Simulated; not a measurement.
# 6 CH3OH in a periodic box: molecular dynamics, part 3 of 3

Aim: see how the packed molecules move, order and perhaps react. The start is relaxed first. Runs: 260 steps of 0.75 fs under a Langevin thermostat at 500 K; 400 steps of 0.5 fs under a Langevin thermostat at 500 K. The molecules were packed at random to 0.882 g/cm³.

DFT PBE+D3(BJ), plane waves, PAW, scalar-relativistic, no spin polarisation.

## 11. Snapshots as a file

Extended XYZ, with forces in eV/Å:

```xyz
36
Lattice="7.126 0.000 0.000 0.000 7.126 0.000 0.000 0.000 7.126" Properties=species:S:1:pos:R:3:forces:R:3 pbc="T T T" time_fs=66.5 T=419 dE=0.4549
C     5.441    0.337    2.842   -0.918    2.668    0.865
O     5.120   -0.802    2.069   -1.875   -0.042    1.897
H     4.686    0.615    3.659    0.496   -1.335   -0.954
H     5.756   -0.998    1.420    1.863   -0.131   -1.381
H     6.406    0.360    3.321    0.716   -0.609    0.096
H     5.376    1.317    2.302    0.208   -0.661   -0.434
C     1.877   -0.142    2.016    1.725   -0.098    1.460
O     2.957    0.643    1.576   -0.119    1.510   -0.158
H     1.171    0.518    2.447   -0.584    0.768    0.754
H     3.651    0.105    1.199    0.452   -0.832   -0.032
H     1.416   -0.625    1.232   -1.121   -1.466   -2.107
H     2.259   -0.876    2.745   -0.413    0.072   -0.046
C     3.531    4.926    4.686   -1.546    0.467    1.287
O     3.893    3.966    3.687    0.093    0.351    0.625
H     3.237    4.338    5.608    0.170    0.649   -0.746
H     4.595    4.428    3.230    0.574    0.095   -1.122
H     4.312    5.656    4.975    0.190   -0.568   -0.252
H     2.650    5.596    4.389    0.966   -1.122    0.314
C     0.605    3.517    4.127    0.981    0.234   -3.178
O     1.528    2.581    3.529    0.963    1.395   -0.366
H    -0.406    3.205    3.968   -0.914   -0.221   -0.496
H     2.407    3.121    3.455   -1.307   -1.338    0.087
H     0.797    3.479    5.110    0.434    0.146    4.075
H     0.806    4.562    3.792   -0.448   -0.470   -0.098
C    -0.241    6.351    5.910    1.183    2.726    1.719
O     1.071    6.502    5.356   -0.160   -2.571    0.428
H    -0.839    6.058    5.109   -1.507   -1.620   -0.737
H     1.174    7.421    5.306    0.904    2.555   -0.110
H    -0.248    5.829    6.940   -0.099    0.202   -1.674
H    -0.540    7.432    6.049   -0.410   -0.861    0.627
C     1.309    3.282    0.405   -0.731    2.005    0.459
O     1.657    2.051   -0.154   -0.805    1.027   -1.571
H     0.194    3.361    0.386    0.393    0.087    0.190
H     2.376    1.766    0.394    1.217   -1.272    0.866
H     1.667    3.368    1.453   -0.394   -0.318   -0.152
H     1.689    4.269   -0.065   -0.176   -1.420   -0.135
36
Lattice="7.126 0.000 0.000 0.000 7.126 0.000 0.000 0.000 7.126" Properties=species:S:1:pos:R:3:forces:R:3 pbc="T T T" time_fs=133.5 T=565 dE=0.0332
C     5.847    0.808    2.449    0.959    0.559   -2.369
O     5.677   -0.537    1.847    0.680    1.500   -0.194
H     5.251    1.050    3.278   -1.280   -0.535    1.310
H     6.341   -0.433    1.097   -1.030   -0.692    0.983
H     6.888    0.963    2.756   -0.053   -0.020   -0.135
H     5.576    1.590    1.669    0.338   -0.588    0.527
C     1.898   -0.588    2.026   -1.728    1.516   -0.595
O     2.870    0.392    1.755   -0.316    1.050    0.096
H     1.190   -0.214    2.795    0.555    0.097   -0.122
H     3.726    0.037    1.505    0.675   -0.863   -0.060
H     1.250   -0.759    1.128    0.647   -0.312    0.500
H     2.281   -1.482    2.415    0.833   -1.647    0.283
C     3.922    5.133    4.726    0.118   -0.339   -0.536
O     4.288    3.790    4.207   -0.140    0.967    0.734
H     4.054    4.999    5.805   -0.054    0.405    0.017
H     4.212    3.868    3.260    0.272    0.087   -1.082
H     4.548    5.995    4.311   -0.483   -1.220    0.416
H     2.858    5.336    4.485    0.359    0.042    0.285
C     0.744    3.538    4.055    2.437   -0.763    2.034
O     1.667    2.641    3.450    2.720    0.076   -0.305
H    -0.131    2.917    4.114   -1.175    0.476    0.049
H     2.680    2.822    3.694   -2.778   -0.070   -0.100
H     1.152    3.750    5.089   -0.825   -0.183   -0.535
H     0.706    4.501    3.586   -0.685    0.634   -0.809
C    -0.136    6.751    6.086   -0.548   -0.532   -2.192
O     0.588    7.346    5.011   -0.872   -1.577   -0.557
H    -0.760    5.974    5.559    0.596    0.178    1.063
H     0.800    8.205    5.298    1.105    2.291    0.629
H     0.611    6.391    6.762    0.119   -0.884    0.715
H    -0.822    7.428    6.593   -0.241    0.528    0.011
C     1.255    3.404    0.452    0.361   -1.781   -0.816
O     1.798    2.233   -0.236   -0.593   -0.234   -0.301
H     0.230    3.493    0.047    0.157    0.299    0.532
H     2.418    1.720    0.310   -0.142   -0.024    0.631
H     1.362    3.327    1.540   -0.313   -0.207    0.045
H     1.896    4.152    0.067    0.326    1.769   -0.152
36
Lattice="7.126 0.000 0.000 0.000 7.126 0.000 0.000 0.000 7.126" Properties=species:S:1:pos:R:3:forces:R:3 pbc="T T T" time_fs=200.0 T=437 dE=0.4738
C     6.451    1.238    1.873   -2.998   -0.613    2.684
O     5.734   -0.042    2.028   -0.410    0.341    0.299
H     6.147    1.685    2.891    0.859   -0.198   -1.472
H     5.794   -0.619    1.266    0.586   -0.100   -0.764
H     7.480    1.015    1.874    1.546    0.122   -0.348
H     6.012    1.858    1.096    0.252   -0.079   -0.464
C     2.435   -0.861    2.243    1.890   -1.728   -0.185
O     3.050    0.267    1.648   -0.844    0.399    0.244
H     1.922   -0.818    3.189   -0.073    1.167    0.978
H     4.006    0.097    1.727    0.712    0.465    0.287
H     1.685   -1.228    1.591   -0.898   -0.652   -1.111
H     3.224   -1.683    2.395   -1.053    0.734   -0.349
C     4.234    5.209    4.879    0.271   -1.277   -0.157
O     4.525    3.842    4.308    2.120    1.717    0.842
H     4.782    5.279    5.850   -0.672    0.015   -0.426
H     5.554    3.829    4.445   -2.378   -0.662   -0.629
H     4.587    6.020    4.197   -0.276   -0.445    0.297
H     3.139    5.222    5.016    0.373    0.301    0.081
C     0.516    3.515    4.223    1.079   -0.010    2.844
O     1.675    3.024    3.693    4.269   -1.004   -0.347
H     0.019    2.723    4.853   -0.363    1.060   -0.601
H     2.572    3.185    4.200   -2.251   -0.366   -0.841
H     0.735    4.407    4.805   -0.133    0.329    0.763
H     0.042    3.897    3.392   -2.272    0.628   -1.993
C    -0.260    6.915    5.840    1.405   -0.105    0.529
O    -0.001    7.962    5.011    1.718    1.956   -0.994
H     0.050    6.007    5.380    0.277   -1.454   -0.529
H     0.913    8.326    5.265   -1.254   -0.417   -0.333
H     0.350    7.029    6.727   -0.083   -0.157    0.992
H    -1.290    6.862    6.008   -1.773   -0.011    0.724
C     1.271    3.127    0.381    0.741    0.828   -1.586
O     1.898    2.148   -0.432   -0.247   -0.185   -1.067
H     0.223    3.118    0.122   -0.676    0.478    0.015
H     2.343    1.627    0.218    1.115   -1.518    0.692
H     1.428    2.852    1.399    0.101    0.375    1.170
H     1.779    4.069    0.065   -0.660    0.068    0.755
```

On run 2: Against a set 500 K the second half averages 527 K with a spread of 39 K (in equilibrium 36 atoms would scatter by about 68 K, over a far longer run). Over the second half H atoms stand 1.0 Å (root mean square) from where they began, and the farthest move is 2.3 Å.

## 12. Summary of results

This closing draws on all 3 parts.

| quantity | value |
| --- | --- |
| relaxation of the start | 12 moves, 2.202 eV lower |
| run 1: length | 260 steps of 0.75 fs |
| run 1: temperature, first and last step | 486 and 414 K |
| run 1: temperature, second half | mean 484 K, from 393 to 604 K |
| run 1: potential energy, second half | +56 meV/atom from this run's first step |
| run 1: mean square displacement, second half | H 0.614, O 0.237, C 0.208 Å² |
| run 2: length | 400 steps of 0.5 fs |
| run 2: temperature, first and last step | 486 and 437 K |
| run 2: temperature, second half | mean 527 K, from 437 to 638 K |
| run 2: potential energy, second half | +3 meV/atom from this run's first step |
| run 2: mean square displacement, second half | H 1.0, O 0.755, C 0.461 Å² |

Mean temperatures of the second halves: 484 K, 527 K. In the last run: over the second half H atoms stand 1.0 Å (root mean square) from where they began, and the farthest move is 2.3 Å. 200 fs on 36 atoms is far too short and small for converged averages. The nuclei move classically, without zero-point motion, which matters most for hydrogen.

Wall times with 36 atoms in the input: PBE-D3(BJ) relaxation, 29 s; PBE-D3(BJ) dynamics run (2 runs), 7.1 to 10 min each. They ran on one thread of Arm Neoverse V2. Launch command: `dft run input.yaml --threads 1 --pin off --max-ram 3072MiB --backend cpu --events-out ev --progress --plain --runs-dir out`. Each time covers all that its run computed. The hosts were shared, and the program was a development build.
